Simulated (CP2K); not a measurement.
**One shape, several levels: C2H6OZn (SMILES CO[CH2][ZnH])**

We compute a comparison of 3 runs (MNDO, MNDOD, GFN0-xTB) of C2H6OZn. 

The results are computed with CP2K 2026.2.

3 further runs of the same task are left out: 1 that didn't finish, 2 set aside as unsound or not needed.

## Step 1: Starting point

C2H6OZn has 10 atoms, charge 0, and is taken as a singlet. SMILES: `CO[CH2][ZnH]`. Geometry: a GFN2-xTB relaxation, a rough one for these elements and not checked as a minimum. This is one conformer, not always the lowest.

Bond lengths: C1–O2 1.407 Å, O2–C3 1.449 Å, C3–Zn4 1.982 Å, C1–H5 1.089 Å, C1–H6 1.097 Å, C1–H7 1.097 Å, C3–H8 1.096 Å, C3–H9 1.095 Å, Zn4–H10 1.508 Å. Some angles: C1–O2–C3 113.9°, O2–C3–Zn4 78.2°, O2–C1–H5 107.4°, O2–C1–H6 110.9°, O2–C1–H7 110.8°, O2–C3–H8 108.9°, O2–C3–H9 108.9°, Zn4–C3–H8 123.5°, Zn4–C3–H9 123.6°, C3–Zn4–H10 152.5°.

## Step 2: Energy and forces at MNDO (run 1)

File job.py:

```python
import numpy as np
from ase import Atoms
from ase.calculators.cp2k import CP2K

atoms = Atoms(['C', 'O', 'C', 'Zn', 'H', 'H', 'H', 'H', 'H', 'H'],
              positions=[(-0.718670, 0.719400, 0.969710),
                         (-0.124200, -0.315790, 0.224900),
                         (0.621230, 0.144590, -0.929070),
                         (0.860010, -1.818920, -1.050120),
                         (-1.252460, 0.257550, 1.799430),
                         (0.041580, 1.406890, 1.360840),
                         (-1.425150, 1.287860, 0.352450),
                         (1.406910, 0.829970, -0.592610),
                         (-0.050530, 0.714560, -1.580160),
                         (0.641280, -3.226110, -0.555360)])
atoms.set_cell([18.8, 20.6, 19.4])
atoms.center()
cp2k_input = """
&FORCE_EVAL
  METHOD QUICKSTEP
  &DFT
    &QS
      METHOD MNDO
      EPS_DEFAULT 1.0E-10
      &SE
        &COULOMB
          CUTOFF [angstrom] 50
          RC_RANGE [angstrom] 0
        &END COULOMB
        &EXCHANGE
          CUTOFF [angstrom] 50
          RC_RANGE [angstrom] 0
        &END EXCHANGE
      &END SE
    &END QS
    &POISSON
      PERIODIC NONE
      POISSON_SOLVER ANALYTIC
    &END POISSON
    &SCF
      SCF_GUESS ATOMIC
      EPS_SCF 1.0E-07
      MAX_SCF 150
      ADDED_MOS 4
      &DIAGONALIZATION
        ALGORITHM STANDARD
      &END DIAGONALIZATION
      &MIXING
        METHOD DIRECT_P_MIXING
        ALPHA 0.4
      &END MIXING
      &SMEAR ON
        METHOD FERMI_DIRAC
        ELECTRONIC_TEMPERATURE [K] 300
      &END SMEAR
    &END SCF
    # extra output
    &PRINT
      &MOMENTS
        PERIODIC F
        REFERENCE COM
        MAX_MOMENT 1
      &END MOMENTS
      &MO ON
        ENERGIES T
        OCCUPATION_NUMBERS T
        NDIGITS 6
        &EACH
          QS_SCF 0
        &END EACH
        ADD_LAST NUMERIC
      &END MO
      &HIRSHFELD OFF
      &END HIRSHFELD
    &END PRINT
  &END DFT
  &SUBSYS
  &END SUBSYS
&END FORCE_EVAL
"""
calculator = CP2K(command="cp2k.psmp -s", label="molecule", inp=cp2k_input, basis_set=None, basis_set_file=None, potential_file=None, pseudo_potential=None, xc=None, cutoff=None, max_scf=None, charge=None, uks=False,
            force_eval_method=None, print_level="LOW", poisson_solver=None, stress_tensor=False)
atoms.calc = calculator
print("E / eV:", round(atoms.get_potential_energy(), 6))
forces = atoms.get_forces()
print(np.array2string(forces, precision=5, suppress_small=True))
print("largest force / (eV/A): %.4f" % np.linalg.norm(forces, axis=1).max())
```

Started as:

```
$ OMP_NUM_THREADS=1 python job.py
```

What it wrote:

```text
E / eV: -691.6395
[[ 0.29597 -1.02867 -0.31222]
 [ 0.28593  1.41617 -0.58456]
 [-0.65846 -2.26147  1.24837]
 [-0.13466 -0.19023  0.2278 ]
 [-0.55334 -0.31986  0.84996]
 [ 0.46609  0.58956  0.42444]
 [-0.63133  0.51592 -0.322  ]
 [ 0.83794  0.30637 -0.14946]
 [-0.19975  0.22372 -0.85857]
 [ 0.29161  0.74849 -0.52375]]
largest force / (eV/A): 2.6658
```

molecule.out:

```text
CP2K| version string:                                       CP2K version 2026.2
 CP2K| Input file name                                              molecule.inp

[... 19 lines left out ...]
 *** WARNING in qs_kind_types.F:2264 :: Information provided in the input ***
[... 91 lines left out ...]
  *** SCF run converged in    22 steps ***
[... 11 lines left out ...]
  Heat of formation [kcal/mol]:                                19.80459475740673
[... 16 lines left out ...]
 SE_DIPOLE| Derivative [a.u.]       0.00000000       0.00000000       0.00000000
[... 27 lines left out ...]
 -------------------------------------------------------------------------------
```

Wall time 1.4 s (1 thread of Arm Neoverse N1, shared host); peak memory 0.14 GiB.

## Step 3: A single-point energy at MNDOD (run 2)

File molecule.xyz:

```xyz
10

C     -0.718670     0.719400     0.969710
O     -0.124200    -0.315790     0.224900
C      0.621230     0.144590    -0.929070
Zn     0.860010    -1.818920    -1.050120
H     -1.252460     0.257550     1.799430
H      0.041580     1.406890     1.360840
H     -1.425150     1.287860     0.352450
H      1.406910     0.829970    -0.592610
H     -0.050530     0.714560    -1.580160
H      0.641280    -3.226110    -0.555360
```

File run.inp:

```
&FORCE_EVAL
    METHOD QS
    &DFT
        # Quickstep
        &QS
            METHOD MNDOD
            EPS_DEFAULT 1.0E-10
            &SE
                &COULOMB
                    CUTOFF [angstrom] 50
                    RC_RANGE [angstrom] 0
                &END COULOMB
                &EXCHANGE
                    CUTOFF [angstrom] 50
                    RC_RANGE [angstrom] 0
                &END EXCHANGE
            &END SE
        &END QS
        &POISSON
            PERIODIC NONE
            POISSON_SOLVER ANALYTIC
        &END POISSON
        &SCF
            SCF_GUESS ATOMIC
            EPS_SCF 1.0E-06
            MAX_SCF 80
            ADDED_MOS 4
            &DIAGONALIZATION
                ALGORITHM STANDARD
            &END DIAGONALIZATION
            &MIXING
                METHOD DIRECT_P_MIXING
                ALPHA 0.4
            &END MIXING
            &SMEAR ON
                METHOD FERMI_DIRAC
                ELECTRONIC_TEMPERATURE [K] 300
            &END SMEAR
        &END SCF
        # extra output
        &PRINT
            &MOMENTS
                PERIODIC F
                REFERENCE COM
                MAX_MOMENT 1
            &END MOMENTS
            &MO ON
                ENERGIES T
                OCCUPATION_NUMBERS T
                NDIGITS 6
                &EACH
                    QS_SCF 0
                &END EACH
                ADD_LAST NUMERIC
            &END MO
            &HIRSHFELD OFF
            &END HIRSHFELD
        &END PRINT
    &END DFT
    &SUBSYS
        &CELL
            ABC 10.8 12.6 11.4
            PERIODIC NONE
        &END CELL
        &TOPOLOGY
            COORD_FILE_NAME molecule.xyz
            COORD_FILE_FORMAT XYZ
            &CENTER_COORDINATES
            &END CENTER_COORDINATES
        &END TOPOLOGY
    &END SUBSYS
&END FORCE_EVAL
&GLOBAL
    PROJECT run
    RUN_TYPE ENERGY
    PRINT_LEVEL MEDIUM
&END GLOBAL
```

Started as:

```
$ OMP_NUM_THREADS=1 cp2k.psmp run.inp > run.out
```

What it wrote:

```text
CP2K| version string:                                       CP2K version 2026.2
[...]
 GLOBAL| Method name                                                        CP2K
[...]
 GLOBAL| Run type                                                         ENERGY
[...]
                             - Atoms:                                         10
[...]
                             - Spherical basis functions:                     22
[...]
 Number of electrons:                                                         22
[...]
     1 P_Mix/Diag. 0.40E+00    0.0     0.71555990       -19.0647140743 -1.91E+01
[...]
    17 DIIS/Diag.  0.12E-06    0.0     0.00000024       -25.3611226562 -2.30E-12
  *** SCF run converged in    17 steps ***
  Core-core repulsion energy [eV]:                           1309.34694371860928
  Core Hamiltonian energy [eV]:                             -1075.52234656979067
  Two-electron integral energy [eV]:                        -1847.87168156034545
  Electronic energy [eV]:                                   -1999.45818734996351
  Electronic entropic energy:                                  -0.00000000000000
  Fermi energy:                                                -0.02861244168477
  Total energy [eV]:                                         -690.11124363135411
  Atomic reference energy [eV]:                               690.10414779492692
  Heat of formation [kcal/mol]:                                -0.16363388830060
[...]
 SE_DIPOLE| Moment [Debye]         -0.00527195      -1.55973571       0.21351975
 SE_DIPOLE| Derivative [a.u.]       0.00000000       0.00000000       0.00000000
 ENERGY| Total FORCE_EVAL ( QS ) energy [hartree]            -25.361122656210632
[...]
```

It took 0.45 s on 1 thread of Arm Neoverse N1, shared host; peak memory 0.14 GiB.

## Step 4: Energy and gradient at GFN0-xTB (run 3)

molecule.xyz is that of step 3.

File cp2k_ase.py:

```python
import numpy as np
from ase.io import read
from ase.calculators.cp2k import CP2K

atoms = read("molecule.xyz")
atoms.set_cell([10.8, 12.6, 11.4])
atoms.center()
template = """
&FORCE_EVAL
    METHOD QUICKSTEP
    &DFT
        CHARGE 0
        MULTIPLICITY 1
        &QS
            METHOD XTB
            EPS_DEFAULT 1.0E-10
            &XTB
                GFN_TYPE 0
                CHECK_ATOMIC_CHARGES F
            &END XTB
        &END QS
        &POISSON
            PERIODIC NONE
            POISSON_SOLVER ANALYTIC
        &END POISSON
        &SCF
            SCF_GUESS RANDOM
            EPS_SCF 1.0E-06
            MAX_SCF 71
            ADDED_MOS 2
            &DIAGONALIZATION
                ALGORITHM STANDARD
            &END DIAGONALIZATION
            &MIXING
                METHOD DIRECT_P_MIXING
                ALPHA 0.4
            &END MIXING
            &SMEAR ON
                METHOD FERMI_DIRAC
                ELECTRONIC_TEMPERATURE [K] 300
            &END SMEAR
        &END SCF
        &PRINT
            &MOMENTS
                PERIODIC F
                REFERENCE COM
                MAX_MOMENT 1
            &END MOMENTS
            &MO ON
                ENERGIES T
                OCCUPATION_NUMBERS T
                NDIGITS 6
                &EACH
                    QS_SCF 0
                &END EACH
                ADD_LAST NUMERIC
            &END MO
            &HIRSHFELD OFF
            &END HIRSHFELD
        &END PRINT
    &END DFT
    &SUBSYS
    &END SUBSYS
&END FORCE_EVAL
"""
calc = CP2K(command="cp2k.psmp -s", label="molecule", inp=template, basis_set=None, basis_set_file=None, potential_file=None, pseudo_potential=None, xc=None, cutoff=None, max_scf=None, charge=None, uks=False,
            force_eval_method=None, print_level="LOW", poisson_solver=None, stress_tensor=False)
atoms.calc = calc
e = atoms.get_potential_energy()
f = atoms.get_forces()
print(f"energy = {e:.6f} eV")
print("forces (eV/angstrom):")
for s, v in zip(atoms.get_chemical_symbols(), f):
    print(f"{s:2s} {v[0]:10.5f} {v[1]:10.5f} {v[2]:10.5f}")
```

Started as:

```
$ OMP_NUM_THREADS=1 python cp2k_ase.py
```

What it wrote:

```text
energy = -317.127658 eV
forces (eV/angstrom):
C    -0.30547    0.98983    0.32197
O    -0.70116   -0.55535    1.11018
C     0.54256   -0.08344   -0.78696
Zn    0.53071   -0.95008   -0.66883
H    -0.05197   -0.11532    0.09564
H     0.02942    0.09662    0.05555
H    -0.07628    0.09585   -0.01468
H     0.05082    0.26766    0.02607
H    -0.07218    0.25699   -0.05909
H     0.05356   -0.00276   -0.07987
```

molecule.out:

```text
CP2K| version string:                                       CP2K version 2026.2
 CP2K| Input file name                                              molecule.inp

[... 19 lines left out ...]
 *** WARNING in qs_kind_types.F:2330 :: Information provided in the input ***
[... 53 lines left out ...]
  SRB Correction energy:                                       -0.02003803725763
[... 5 lines left out ...]
  Total energy:                                               -11.65422748381722
[... 5 lines left out ...]
 TB_DIPOLE| Derivative [a.u.]       0.00000000       0.00000000       0.00000000
[... 41 lines left out ...]
 -------------------------------------------------------------------------------
```

It took 1.4 s on 1 thread of Arm Neoverse N1, shared host; peak memory 0.14 GiB.

## Step 5: Overview of the runs

```csv
run,level,task,SCF convergence threshold,energy (Eh),dipole moment (D),HOMO energy (eV),LUMO energy (eV),wall time
1,MNDO,gradient,1e-07,-25.417285,1.69,-10.37,0.89,1.4 s
2,MNDOD,energy,1e-06,-25.361123,1.57,-10.12,0.12,0.45 s
3,GFN0-xTB,gradient,1e-06,-11.654227,1.29,-11.05,-6.00,1.4 s
```

## Step 6: Results

| quantity | value |
| --- | --- |
| run 3: total energy | -11.65423 Eh |
| run 3: dipole moment (from atomic charges alone) | 1.29 D |
| run 3: HOMO energy | -11.05 eV |
| run 3: LUMO energy | -6.00 eV |
| run 3: HOMO–LUMO gap | 5.05 eV |
| run 3: dispersion energy | -4.98 kJ/mol |

The dipole moment (its size) runs from 1.29 D (GFN0-xTB) to 1.69 D (MNDO). Some of these are taken from atomic charges alone. The HOMO–LUMO gap runs from 5.05 eV (GFN0-xTB) to 11.25 eV (MNDO). Force-field and semi-empirical energies have zeros of their own, so their totals don't compare. All runs together took 3.2 s, the longest 1.4 s.
